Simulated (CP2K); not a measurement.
**triplet [SiF5]− at 3 levels**

Wanted: a comparison of 3 runs (AM1, PM3, PM6) of triplet [SiF5]−. 

Program for the calculation: CP2K 2026.2.

10 further runs of the same task are left out: 7 that didn't finish, 3 set aside as unsound or not needed.

### 1 Starting point

[SiF5]− has 6 atoms, charge -1, and is taken as a triplet. SMILES of the parent species: `F[Si-](F)(F)(F)F`. The shape is that of a PBE0-D4/def2-TZVPD optimisation. That shape belongs to the parent species and isn't relaxed for this state.

Bond lengths: F1–Si2 1.669 Å, Si2–F3 1.628 Å, Si2–F4 1.628 Å, Si2–F5 1.669 Å, Si2–F6 1.627 Å. Angles: F1–Si2–F3 90.0°, F1–Si2–F4 90.0°, F1–Si2–F5 180.0°, F1–Si2–F6 90.0°, F3–Si2–F4 120.0°, F3–Si2–F5 90.0°, F3–Si2–F6 120.0°, F4–Si2–F5 90.0°, F4–Si2–F6 120.0°, F5–Si2–F6 90.0°.

### 2 A single-point energy at AM1 (run 1)

File molecule.inp:

```
&GLOBAL
   PROJECT_NAME molecule
   RUN_TYPE ENERGY
   PRINT_LEVEL MEDIUM
&END
&FORCE_EVAL
   METHOD Quickstep
   &DFT
      CHARGE -1
      MULTIPLICITY 3
      UNRESTRICTED_KOHN_SHAM T
      &QS
         METHOD AM1
         EPS_DEFAULT 1.0E-10
         &SE
            &COULOMB
               CUTOFF [angstrom] 50
               RC_RANGE [angstrom] 0
            &END
            &EXCHANGE
               CUTOFF [angstrom] 50
               RC_RANGE [angstrom] 0
            &END
         &END
      &END
      &POISSON
         PERIODIC NONE
         POISSON_SOLVER ANALYTIC
      &END
      &SCF
         SCF_GUESS ATOMIC
         EPS_SCF 1.0E-06
         MAX_SCF 40
         &OT
            MINIMIZER CG
            PRECONDITIONER FULL_SINGLE_INVERSE
         &END
         &OUTER_SCF
            EPS_SCF 1.0E-06
            MAX_SCF 10
         &END
      &END
      &PRINT
         &MOMENTS
            PERIODIC F
            REFERENCE COM
            MAX_MOMENT 1
         &END
         &MO_CUBES
            NLUMO 3
            NHOMO -1
            WRITE_CUBE F
         &END
         &HIRSHFELD OFF
         &END
      &END
   &END
   &SUBSYS
      &CELL
         ABC 18.3 18.3 18.3
         PERIODIC NONE
      &END
      &COORD
         F     -0.716900    -1.106000     1.023500
         Si     0.000000     0.000000     0.000000
         F     -1.466700     0.583500    -0.396400
         F      0.651500    -1.218400    -0.860200
         F      0.716500     1.105800    -1.024000
         F      0.815500     0.635100     1.257000
      &END
      &TOPOLOGY
         &CENTER_COORDINATES
         &END
      &END
   &END
&END
```

Command:

```console
OMP_NUM_THREADS=1 cp2k.psmp molecule.inp > molecule.out
```

Output:

```text
CP2K| version string:                                       CP2K version 2026.2
[...]
 GLOBAL| Method name                                                        CP2K
[...]
 GLOBAL| Run type                                                         ENERGY
[...]
                             - Atoms:                                          6
[...]
                             - Spherical basis functions:                     24
[...]
 Number of electrons:                                                         21
[...]
     1 OT CG       0.80E-01    0.0     0.15613243       -88.2628283517 -8.83E+01
[...]
    30 OT CG       0.45E+00    0.0     0.00000087       -92.3733540850 -2.32E-10
  *** SCF run converged in    30 steps ***
  Core-core repulsion energy [eV]:                           3662.00324488654587
  Core Hamiltonian energy [eV]:                             -4351.40012871063391
  Two-electron integral energy [eV]:                        -3648.41982459997598
  Electronic energy [eV]:                                   -6175.61004101062190
  Total energy [eV]:                                        -2513.60679612407648
  Atomic reference energy [eV]:                              2499.25063120701589
  Heat of formation [kcal/mol]:                              -331.06105398240919
[...]
 SE_DIPOLE| Moment [Debye]          1.58390621       2.45418273      -2.30426796
 SE_DIPOLE| Derivative [a.u.]       0.00000000       0.00000000       0.00000000
 *** WARNING in qs_scf_post_se.F:140 :: Printing of MO cube files not ***
 *** implemented for Semi-Empirical method.                           ***
 ENERGY| Total FORCE_EVAL ( QS ) energy [hartree]            -92.373354084983418
[...]
```

It took 1.6 s on 1 thread of Arm Neoverse V2, shared host.

### 3 A single-point energy at PM3 (run 2)

File molecule.xyz:

```xyz
6

F     -0.716900    -1.106000     1.023500
Si     0.000000     0.000000     0.000000
F     -1.466700     0.583500    -0.396400
F      0.651500    -1.218400    -0.860200
F      0.716500     1.105800    -1.024000
F      0.815500     0.635100     1.257000
```

File gas.inp:

```
&GLOBAL
  PROJECT gas
  RUN_TYPE ENERGY
  PRINT_LEVEL MEDIUM
&END GLOBAL
&FORCE_EVAL
  METHOD QUICKSTEP
  &DFT
    CHARGE -1
    MULTIPLICITY 3
    UKS T
    &QS
      METHOD PM3
      EPS_DEFAULT 1.0E-10
      &SE
        &COULOMB
          CUTOFF [angstrom] 50
          RC_RANGE [angstrom] 0
        &END COULOMB
        &EXCHANGE
          CUTOFF [angstrom] 50
          RC_RANGE [angstrom] 0
        &END EXCHANGE
      &END SE
    &END QS
    &POISSON
      PERIODIC NONE
      POISSON_SOLVER ANALYTIC
    &END POISSON
    &SCF
      SCF_GUESS ATOMIC
      EPS_SCF 1.0E-07
      MAX_SCF 50
      &OT
        MINIMIZER DIIS
        PRECONDITIONER FULL_ALL
      &END OT
      &OUTER_SCF
        EPS_SCF 1.0E-07
        MAX_SCF 10
      &END OUTER_SCF
    &END SCF
    &PRINT
      &MOMENTS
        PERIODIC F
        REFERENCE COM
        MAX_MOMENT 1
      &END MOMENTS
      &MO_CUBES
        NLUMO 5
        NHOMO -1
        WRITE_CUBE F
      &END MO_CUBES
      &HIRSHFELD OFF
      &END HIRSHFELD
    &END PRINT
  &END DFT
  &SUBSYS
    &CELL
      ABC 10.3 10.3 10.3
      PERIODIC NONE
    &END CELL
    &TOPOLOGY
      COORD_FILE_NAME molecule.xyz
      COORD_FILE_FORMAT XYZ
      &CENTER_COORDINATES
      &END CENTER_COORDINATES
    &END TOPOLOGY
  &END SUBSYS
&END FORCE_EVAL
```

Command:

```console
OMP_NUM_THREADS=1 cp2k.psmp gas.inp > gas.out
```

Output:

```text
CP2K| version string:                                       CP2K version 2026.2
[...]
 GLOBAL| Method name                                                        CP2K
[...]
 GLOBAL| Run type                                                         ENERGY
[...]
                             - Atoms:                                          6
[...]
                             - Spherical basis functions:                     24
[...]
 Number of electrons:                                                         21
[...]
     1 OT DIIS     0.15E+00    0.0     0.12923771       -80.9260899535 -8.09E+01
[...]
    33 OT DIIS     0.15E+00    0.0     0.00000007       -83.7409377791 -1.87E-10
  *** SCF run converged in    33 steps ***
  Core-core repulsion energy [eV]:                           3215.77171749523632
  Core Hamiltonian energy [eV]:                             -4035.59562625603030
  Two-electron integral energy [eV]:                        -2917.76578731041536
  Electronic energy [eV]:                                   -5494.47851991123753
  Total energy [eV]:                                        -2278.70680241600166
  Atomic reference energy [eV]:                              2264.17003320701451
  Heat of formation [kcal/mol]:                              -335.22588822500705
[...]
 SE_DIPOLE| Moment [Debye]         -1.25248865      -0.97532257      -1.93059676
 SE_DIPOLE| Derivative [a.u.]       0.00000000       0.00000000       0.00000000
 *** WARNING in qs_scf_post_se.F:140 :: Printing of MO cube files not ***
 *** implemented for Semi-Empirical method.                           ***
 ENERGY| Total FORCE_EVAL ( QS ) energy [hartree]            -83.740937779133617
[...]
```

Wall time 1.1 s (1 thread of Arm Neoverse V2, shared host).

### 4 A single-point energy at PM6 (run 3)

molecule.xyz is that of step 3.

File gas.inp:

```
&GLOBAL
    PROJECT gas
    RUN_TYPE ENERGY
    PRINT_LEVEL MEDIUM
&END GLOBAL

&FORCE_EVAL
    METHOD QUICKSTEP
    &DFT
        CHARGE -1
        MULTIPLICITY 3
        UNRESTRICTED_KOHN_SHAM T
        ! Quickstep
        &QS
            METHOD PM6
            EPS_DEFAULT 1.0E-10
            &SE
                &COULOMB
                    CUTOFF [angstrom] 50
                    RC_RANGE [angstrom] 0
                &END COULOMB
                &EXCHANGE
                    CUTOFF [angstrom] 50
                    RC_RANGE [angstrom] 0
                &END EXCHANGE
            &END SE
        &END QS
        &POISSON
            PERIODIC NONE
            POISSON_SOLVER ANALYTIC
        &END POISSON
        &SCF
            SCF_GUESS ATOMIC
            EPS_SCF 1.0E-06
            MAX_SCF 150
            ADDED_MOS 4
            &DIAGONALIZATION
                ALGORITHM STANDARD
            &END DIAGONALIZATION
            &MIXING
                METHOD DIRECT_P_MIXING
                ALPHA 0.4
            &END MIXING
        &END SCF
        &PRINT
            &MOMENTS
                PERIODIC F
                REFERENCE COM
                MAX_MOMENT 1
            &END MOMENTS
            &MO ON
                ENERGIES T
                OCCUPATION_NUMBERS T
                NDIGITS 6
                &EACH
                    QS_SCF 0
                &END EACH
                ADD_LAST NUMERIC
            &END MO
            &HIRSHFELD OFF
            &END HIRSHFELD
        &END PRINT
    &END DFT
    ! atoms, cell and kinds
    &SUBSYS
        &CELL
            ABC 14.3 14.3 14.3
            PERIODIC NONE
        &END CELL
        &TOPOLOGY
            COORD_FILE_NAME molecule.xyz
            COORD_FILE_FORMAT XYZ
            &CENTER_COORDINATES
            &END CENTER_COORDINATES
        &END TOPOLOGY
    &END SUBSYS
&END FORCE_EVAL
```

Command:

```console
OMP_NUM_THREADS=1 cp2k.psmp gas.inp > gas.out
```

Output:

```text
CP2K| version string:                                       CP2K version 2026.2
[...]
 GLOBAL| Method name                                                        CP2K
[...]
 GLOBAL| Run type                                                         ENERGY
[...]
                             - Atoms:                                          6
[...]
                             - Spherical basis functions:                     29
[...]
 Number of electrons:                                                         21
[...]
     1 P_Mix/Diag. 0.40E+00    0.0     0.48264713       -85.3705168155 -8.54E+01
[...]
   118 DIIS/Diag.  0.28E-05    0.0     0.00000094       -89.3632592843 -1.07E-10
  *** SCF run converged in   118 steps ***
  Core-core repulsion energy [eV]:                           3338.64231139264621
  Core Hamiltonian energy [eV]:                             -4142.01676272959139
  Two-electron integral energy [eV]:                        -3256.64699944406402
  Electronic energy [eV]:                                   -5770.34026245162295
  Total energy [eV]:                                        -2431.69795105897720
  Atomic reference energy [eV]:                              2418.01216170701491
  Heat of formation [kcal/mol]:                              -315.60182497329725
[...]
 SE_DIPOLE| Moment [Debye]          0.36200973       0.28090991       0.55735378
 SE_DIPOLE| Derivative [a.u.]       0.00000000       0.00000000       0.00000000
 ENERGY| Total FORCE_EVAL ( QS ) energy [hartree]            -89.363259284333878
[...]
```

Run time: 0.42 s. Hardware: 1 thread of Arm Neoverse V2, shared host.

### 5 Overview of the runs

| run | level | SCF convergence threshold | iteration cap | energy (Eh) | heat of formation (kcal/mol) | wall time |
| --- | --- | --- | --- | --- | --- | --- |
| 1 | AM1 | 1e-06 | 40 | -92.373354 | -331.1 | 1.6 s |
| 2 | PM3 | 1e-07 | 50 | -83.740938 | -335.2 | 1.1 s |
| 3 | PM6 | 1e-06 | 150 | -89.363259 | -315.6 | 0.42 s |

### 6 What came out

| quantity | value |
| --- | --- |
| run 3: total energy | -89.36326 Eh |
| run 3: HOMO energy (highest over α and β) | -0.45 eV |
| run 3: heat of formation | -315.6 kcal/mol |

Force-field and semi-empirical energies have zeros of their own, so their totals don't compare. All runs together took 3.1 s, the longest 1.6 s.
